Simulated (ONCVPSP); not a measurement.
# An ONCV potential for Cl, from input to tests

Do these settings give a usable potential? It is generated, then checked for transferability, scattering, ghosts and hardness.

The numbers are computed with ONCVPSP 4.0.1.1 (patched build) (PBEsol, scalar-relativistic, spin-unpolarised reference atom).

## (1) Settings

Typed settings, in words:

```
element                 : chlorine (Cl, Z = 17)
type                    : optimised norm-conserving Vanderbilt (ONCV)
frozen core             : [Ne]
valence charge          : 7
reference configuration : 3s1 3p6
partial waves           : 3s: rc 1.25 bohr, ncon 3, nbas 7, qcut 4.6 1/bohr, 2 projectors, debl 2.3 Ha; 3p: rc 1.35 bohr, ncon 4, nbas 7, qcut 5.4 1/bohr, 2 projectors, debl 2.5 Ha; d scattering state at 0.02 Ha: rc 1.25 bohr, ncon 4, nbas 8, qcut 7.8 1/bohr, local
local potential         : the d channel
core correction         : Teter function, fcfact 3.5, rcfact 1.75
```

The nodes and maxima of the atom's own shells, from an earlier all-electron run, set the scale for the radii.

All-electron outer shells of the reference configuration (PBEsol, scalar-relativistic, ld1.x):

```tsv
shell	level (eV)	outermost node (bohr)	outermost maximum (bohr)
2s	-253.55	0.12	0.36
2p	-192.76	–	0.30
3s	-21.27	0.55	1.27
3p	-9.10	0.53	1.43
```

## (2) Generating the potential

File Cl.dat:

```
# ATOM AND REFERENCE CONFIGURATION
# atsym  z   nc   nv     iexc    psfile
  Cl 17.00    3    2  -116133      upf
#
#   n    l    f
    1    0    2.00
    2    0    2.00
    2    1    6.00
    3    0    1.00
    3    1    6.00
#
# PSEUDOPOTENTIAL AND OPTIMIZATION
# lmax
    2
#
#   l,   rc,      ep,       ncon, nbas, qcut
    0    1.25    0.00    3    7    4.60
    1    1.35    0.00    4    7    5.40
    2    1.25    0.02    4    8    7.80
#
# LOCAL POTENTIAL
# lloc, lpopt,  rc(5),   dvloc0
    2    5    1.25    0.00
#
# VANDERBILT-KLEINMAN-BYLANDER PROJECTORs
# l, nproj, debl
    0    2    2.30
    1    2    2.50
    2    0    1.10
#
# MODEL CORE CHARGE
# icmod, fcfact, rcfact
    3    3.50    1.75
#
# LOG DERIVATIVE ANALYSIS
# epsh1, epsh2, depsh
   -2.00    5.00    0.02
#
# OUTPUT GRID
# rlmax, drl
    6.00    0.01
#
# TEST CONFIGURATIONS
# ncnf
    4
# nvcnf
#   n    l    f
    2
    3    0    2.00
    3    1    5.00
#
    2
    3    0    2.00
    3    1    4.00
#
    2
    3    0    2.00
    3    1    3.00
#
    2
    3    0    1.00
    3    1    5.00
#
```

Launch:

```bash
$ oncvpsp.x < Cl.dat > Cl.out
```

The output, Cl.out (without the consistency checks and plot data):

```text
ONCVPSP  (Optimized Norm-Conservinng Vanderbilt PSeudopotential)
scalar-relativistic version 4.0.1.1, modified

#   n    l    f        energy (Ha)
    1    0    2.00    -1.0099392E+02
    2    0    2.00    -9.3176707E+00
    2    1    6.00    -7.0836630E+00
    3    0    1.00    -7.8183117E-01
    3    1    6.00    -3.3460101E-01

Reference configufation results
  iterations    23
  all-electron total energy (Ha)   -4.60295637D+02

Begin loop to  construct optimized pseudo wave functions
and semi-local pseudopoentials for all angular momenta

   Wellstate for l =  0  n =  5
     eigenvalue =   1.5182
     asymptotic potential =   2.0182
     half-point radius =  4.0689

Calculating optimized projector #   1

 for l=   0

    Fraction of norm inside rc  0.347484
    Optimizing pswf for qcut=   4.61 a_B^-1,  ecut=  10.63 Ha
    Residual kinetic energy error=  7.43D-03 Ha

    Energy error per electron        Cutoff
         Ha          eV             Ha
         0.01000     0.27211        9.95
         0.00100     0.02721       46.00
         0.00010     0.00272       91.59

Calculating optimized projector #   2

 for l=   0

    Fraction of norm inside rc  0.068747
    Optimizing pswf for qcut=   4.61 a_B^-1,  ecut=  10.63 Ha
    Residual kinetic energy error=  6.18D-03 Ha

    Energy error per electron        Cutoff
         Ha          eV             Ha
         0.01000     0.27211        9.56
         0.00100     0.02721       23.39
         0.00010     0.00272      107.06
         0.00001     0.00027      177.54

   Wellstate for l =  1  n =  5
     eigenvalue =   2.1654
     asymptotic potential =   2.6654
     half-point radius =  3.6385

Calculating optimized projector #   1

 for l=   1

    Fraction of norm inside rc  0.302598
    Optimizing pswf for qcut=   5.41 a_B^-1,  ecut=  14.64 Ha
    Residual kinetic energy error=  4.92D-04 Ha

    Energy error per electron        Cutoff
         Ha          eV             Ha
         0.01000     0.27211        5.34
         0.00100     0.02721        9.73
         0.00010     0.00272       33.85
         0.00001     0.00027       70.70

Calculating optimized projector #   2

 for l=   1

    Fraction of norm inside rc  0.092207
    Optimizing pswf for qcut=   5.41 a_B^-1,  ecut=  14.64 Ha
    Residual kinetic energy error=  8.76D-04 Ha

    Energy error per electron        Cutoff
         Ha          eV             Ha
         0.01000     0.27211        6.62
         0.00100     0.02721       12.55
         0.00010     0.00272       95.33
         0.00001     0.00027      114.50

   Wellstate for l =  2  n =  3
     eigenvalue =   0.0200
     asymptotic potential =   0.5200
     half-point radius = 88.0285

Calculating optimized projector #   1

 for l=   2

    Fraction of norm inside rc  0.000016
    Optimizing pswf for qcut=   7.79 a_B^-1,  ecut=  30.31 Ha
    Residual kinetic energy error=  3.97D-04 Ha

    Energy error per electron        Cutoff
         Ha          eV             Ha
         0.01000     0.27211        0.00
         0.00100     0.02721        0.10

Construct Vanderbilt / Kleinmman-Bylander projectors

B matrix Hermiticity error, ll=   0
   1   2   -1.3253E-04

  Orthonormal projector coefficients  1.0774E+01  2.8499E+00

B matrix Hermiticity error, ll=   1
   1   2   -1.3682E-04

  Orthonormal projector coefficients  6.6171E+00  1.6093E+00

Model core correction analysis
  based on d2Exc/dn_idn_j

d2excae - all-electron derivatives

   -3.581678D-02   -2.973225D-02
   -2.973336D-02   -2.727986D-02

d2excps - pseudofunction derivatives with no core correction

   -3.829139D-02   -3.165973D-02
   -3.166096D-02   -2.868824D-02

rms 2nd derivative error    1.970919E-03

rmatch, rhocmatch    0.8296    2.9729

Teter function model core charge with specified parameters

d2excps - pseudofunction derivatives with core correction

   -3.103730D-02   -2.671498D-02
   -2.671534D-02   -2.531103D-02

rms 2nd derivative error    3.351566E-03

Pseudoatom total energy  -14.615022

Diagnostic tests using Vanderbilt-Kleinman-Bylander pseudopotentials
  1 or more projectors used as specified by nproj input data

   l    rcore       rmatch      e in        delta e   norm test  slope test

   0   1.2534953   1.2915542  -0.7818312   0.0001014   1.0000696   1.0052589
   0   1.2534953   1.2915542   1.5181688   0.0003943   1.0002575   1.0002575

   1   1.3548664   1.3960031  -0.3346010  -0.0000001   1.0000389   0.9998858
   1   1.3548664   1.3960031   2.1653990   0.0000052   1.0002286   1.0002286

   2   1.2534953   1.2915542   0.0200000   0.0000086   1.0000014   1.0000014

 Testing for bound ghosts
   n   l    E NL Schr. Eq   E Basis Diag.   E Cutoff

   1   0       -0.781730       -0.770739    118.70

   2   1       -0.334601       -0.312807    120.19

 Testing for highly-localized positive-energy ghosts
       l    <radius>/rc     E Basis Diag.   E Cutoff

       0        0.817798        8.095035    118.70  WARNING - GHOST(+)

Test configuration 0

   n   l     f        eae           eps        diff
   1   0  2.0000 -100.99391921
   2   0  2.0000   -9.31767071
   2   1  6.0000   -7.08366298
   3   0  1.0000   -0.78183117   -0.78172972    1.01D-04
   3   1  6.0000   -0.33460101   -0.33460114   -1.27D-07

    Total energies and differences
      AE_ref= -4.60295637D+02  AE_tst= -4.60295637D+02  dif=  0.00D+00
      PS_ref= -1.46150218D+01  PS_tst= -1.46150218D+01  dif=  4.97D-14
      PSP excitation error= -4.97D-14

Test configuration 1

   n   l     f        eae           eps        diff
   1   0  2.0000 -100.94387123
   2   0  2.0000   -9.26784896
   2   1  6.0000   -7.03455371
   3   0  2.0000   -0.75771173   -0.75725317    4.59D-04
   3   1  5.0000   -0.31463270   -0.31454133    9.14D-05

    Total energies and differences
      AE_ref= -4.60295637D+02  AE_tst= -4.60740811D+02  dif= -4.45D-01
      PS_ref= -1.46150218D+01  PS_tst= -1.50599714D+01  dif= -4.45D-01
      PSP excitation error= -2.25D-04

Test configuration 2

   n   l     f        eae           eps        diff
   1   0  2.0000 -101.42459736
   2   0  2.0000   -9.73857525
   2   1  6.0000   -7.50641650
   3   0  2.0000   -1.17629622   -1.17572030    5.76D-04
   3   1  4.0000   -0.71222314   -0.71184810    3.75D-04

    Total energies and differences
      AE_ref= -4.60295637D+02  AE_tst= -4.60232365D+02  dif=  6.33D-02
      PS_ref= -1.46150218D+01  PS_tst= -1.45517052D+01  dif=  6.33D-02
      PSP excitation error= -4.55D-05

Test configuration 3

   n   l     f        eae           eps        diff
   1   0  2.0000 -101.99702832
   2   0  2.0000  -10.29145545
   2   1  6.0000   -8.06143662
   3   0  2.0000   -1.64725619   -1.64675833    4.98D-04
   3   1  3.0000   -1.16248711   -1.16179112    6.96D-04

    Total energies and differences
      AE_ref= -4.60295637D+02  AE_tst= -4.59299011D+02  dif=  9.97D-01
      PS_ref= -1.46150218D+01  PS_tst= -1.36188204D+01  dif=  9.96D-01
      PSP excitation error=  4.24D-04

Test configuration 4

   n   l     f        eae           eps        diff
   1   0  2.0000 -101.47233771
   2   0  2.0000   -9.78658353
   2   1  6.0000   -7.55361550
   3   0  1.0000   -1.19980923   -1.19980993   -6.94D-07
   3   1  5.0000   -0.73274168   -0.73264949    9.22D-05

    Total energies and differences
      AE_ref= -4.60295637D+02  AE_tst= -4.59766787D+02  dif=  5.29D-01
      PS_ref= -1.46150218D+01  PS_tst= -1.40861729D+01  dif=  5.29D-01
      PSP excitation error=  1.12D-06
```

Wall time 4.4 s (1 thread of Neoverse-N1, shared host).

All-electron and pseudo partial waves u(r) = r·R(r), from the program's wave files:

| r (bohr) | 3s AE | 3s PS | 3p AE | 3p PS |
| --- | --- | --- | --- | --- |
| 0.068 | 0.2049 | 0.0316 | -0.1182 | 0.0046 |
| 0.135 | -0.0629 | 0.0632 | -0.2706 | 0.0182 |
| 0.202 | -0.3088 | 0.0963 | -0.3538 | 0.0407 |
| 0.270 | -0.4285 | 0.1331 | -0.3602 | 0.0724 |
| 0.338 | -0.4250 | 0.1752 | -0.3059 | 0.1122 |
| 0.405 | -0.3369 | 0.2230 | -0.2143 | 0.1581 |
| 0.473 | -0.1970 | 0.2780 | -0.1003 | 0.2100 |
| 0.540 | -0.0364 | 0.3373 | 0.0198 | 0.2648 |
| 0.608 | 0.1302 | 0.4007 | 0.1407 | 0.3227 |
| 0.675 | 0.2859 | 0.4643 | 0.2533 | 0.3811 |
| 0.742 | 0.4261 | 0.5281 | 0.3560 | 0.4399 |
| 0.810 | 0.5490 | 0.5929 | 0.4484 | 0.4988 |
| 0.878 | 0.6515 | 0.6579 | 0.5286 | 0.5558 |
| 0.945 | 0.7324 | 0.7208 | 0.5953 | 0.6084 |
| 1.013 | 0.7954 | 0.7805 | 0.6512 | 0.6563 |
| 1.080 | 0.8399 | 0.8301 | 0.6950 | 0.6966 |
| 1.148 | 0.8694 | 0.8661 | 0.7291 | 0.7294 |
| 1.215 | 0.8851 | 0.8848 | 0.7534 | 0.7535 |
| 1.283 | 0.8894 | 0.8893 | 0.7699 | 0.7699 |
| 1.350 | 0.8840 | 0.8840 | 0.7790 | 0.7790 |
| 1.418 | 0.8707 | 0.8707 | 0.7819 | 0.7819 |
| 1.485 | 0.8513 | 0.8513 | 0.7796 | 0.7796 |
| 1.553 | 0.8267 | 0.8266 | 0.7728 | 0.7727 |
| 1.620 | 0.7987 | 0.7986 | 0.7623 | 0.7623 |
| 1.688 | 0.7675 | 0.7675 | 0.7487 | 0.7486 |
| 1.755 | 0.7350 | 0.7350 | 0.7327 | 0.7327 |

Densities times 4π (e/bohr³); a dash where the program caps the true core:

| r (bohr) | pseudo valence | true core | model core |
| --- | --- | --- | --- |
| 0.068 | 0.2433 | – | 10.33 |
| 0.202 | 0.4712 | – | 9.786 |
| 0.338 | 0.9293 | – | 8.759 |
| 0.473 | 1.528 | – | 7.413 |
| 0.608 | 2.125 | – | 5.918 |
| 0.742 | 2.615 | 6.36 | 4.455 |
| 0.878 | 2.966 | 1.953 | 3.128 |
| 1.013 | 3.112 | 0.6029 | 2.052 |
| 1.148 | 2.991 | 0.1863 | 1.247 |
| 1.283 | 2.641 | 0.0576 | 0.6944 |
| 1.418 | 2.202 | 0.01794 | 0.3497 |
| 1.553 | 1.769 | 0.005599 | 0.1556 |
| 1.688 | 1.387 | 0.001759 | 0.05904 |

## (3) The configuration tests of the same run

Excitation and ionisation energies from 3s1 3p6, with the error of the potential.

| valence configuration | charge | ΔE all-electron (eV) | error AE − PS (meV) |
| --- | --- | --- | --- |
| 3s2 3p5 | 0 | -12.114 | -6.1 |
| 3s2 3p4 | +1 | 1.722 | -1.2 |
| 3s2 3p3 | +2 | 27.120 | +12 |
| 3s1 3p5 | +1 | 14.391 | 0.0 |

## (4) Logarithmic derivatives

Taken from the files of the generation run. The phase is arctan(r·R′/R) of the radial function R, unwrapped, with energies in Ha. A pole is an energy at which the radial function vanishes at the test radius. The pseudo phase is shifted by a multiple of π to meet the all-electron one at the reference energy. Levels narrower than the energy grid can be missing from the poles. The last column is the largest difference on the grid between −0.5 and +0.5 Ha.

| channel | radius (bohr) | reference (Ha) | poles AE | poles PS | window around the reference with phases within 0.05 rad (Ha) | largest difference near zero (rad) |
| --- | --- | --- | --- | --- | --- | --- |
| s | 1.27 | -0.78 | 3.85 | 3.81 | the whole range | 0.000 |
| p | 1.37 | -0.33 | 3.17 | 3.17 | the whole range | 0.000 |
| d | 1.27 | 0.02 | 3.87 | 4.24 | below 4.7 | 0.001 |

Phases (rad) along the scan:

| E (Ha) | d AE | d PS | s AE | s PS |
| --- | --- | --- | --- | --- |
| -1.98 | 0.969 | 0.973 | 0.191 | 0.190 |
| -1.62 | 0.888 | 0.892 | -0.119 | -0.119 |
| -1.26 | 0.778 | 0.782 | -0.433 | -0.433 |
| -0.90 | 0.624 | 0.627 | -0.700 | -0.699 |
| -0.54 | 0.406 | 0.408 | -0.902 | -0.902 |
| -0.18 | 0.107 | 0.108 | -1.051 | -1.051 |
| 0.18 | -0.250 | -0.249 | -1.161 | -1.161 |
| 0.54 | -0.591 | -0.588 | -1.244 | -1.244 |
| 0.90 | -0.858 | -0.853 | -1.309 | -1.309 |
| 1.26 | -1.050 | -1.042 | -1.361 | -1.361 |
| 1.62 | -1.187 | -1.176 | -1.404 | -1.404 |
| 1.98 | -1.288 | -1.274 | -1.440 | -1.440 |
| 2.34 | -1.365 | -1.348 | -1.471 | -1.471 |
| 2.70 | -1.426 | -1.407 | -1.499 | -1.499 |
| 3.06 | -1.477 | -1.455 | -1.523 | -1.524 |
| 3.42 | -1.522 | -1.495 | -1.546 | -1.547 |
| 3.78 | -1.562 | -1.531 | -1.567 | -1.569 |
| 4.14 | -1.599 | -1.562 | -1.587 | -1.591 |
| 4.50 | -1.635 | -1.591 | -1.607 | -1.612 |
| 4.86 | -1.672 | -1.619 | -1.626 | -1.634 |

## (5) Plane-wave cutoff and ghosts

Read off the output, the cutoffs (Ha) at which the residual kinetic energy of the hardest occupied pseudo-wave falls to 1 and 0.1 mHa per electron: 46 Ha and 92 Ha.

The program's own ghost test: no bound ghost flagged; GHOST(+) flagged for s at 220.3 eV.

Cutoff (Ha) at which the first wave of each channel reaches a given error (Ha per electron):

| error | s | p | d |
| --- | --- | --- | --- |
| 1.0e-02 | 10.0 | 5.3 | 0.0 |
| 3.2e-03 | 18.3 | 6.6 | 0.0 |
| 1.0e-03 | 46.0 | 9.7 | 0.1 |
| 3.2e-04 | 79.3 | 16.6 | 77.4 |

## (6) Outcome

```
                                                quantity                 value
  cutoffs for 1 and 0.1 mHa per electron, occupied waves       46 Ha and 92 Ha
                                            bound ghosts            none found
                                          GHOST(+) flags           s at 220 eV
                            largest test error (AE − PS)  +12 meV, for 3s2 3p3
largest phase difference near zero energy, channels read             0.001 rad
 rms error of d²Exc/dn², without and with the model core     1.97 and 3.35 mHa
```

**Reading.** By total energies transferability is good: the largest error is 12 meV on 27.1 eV, for 3s2 3p3. The potential is hard: the looser tolerance needs 46 Ha. At the looser tolerance the 3s wave is the slowest; 3p needs 10 Ha. The program's ghost test flags no bound state. Near zero energy the phases of the channels with partial waves agree within 0.001 rad. The program also flags highly localised states, GHOST(+) (s). These are tests on the free atom; a crystal test is still owed.
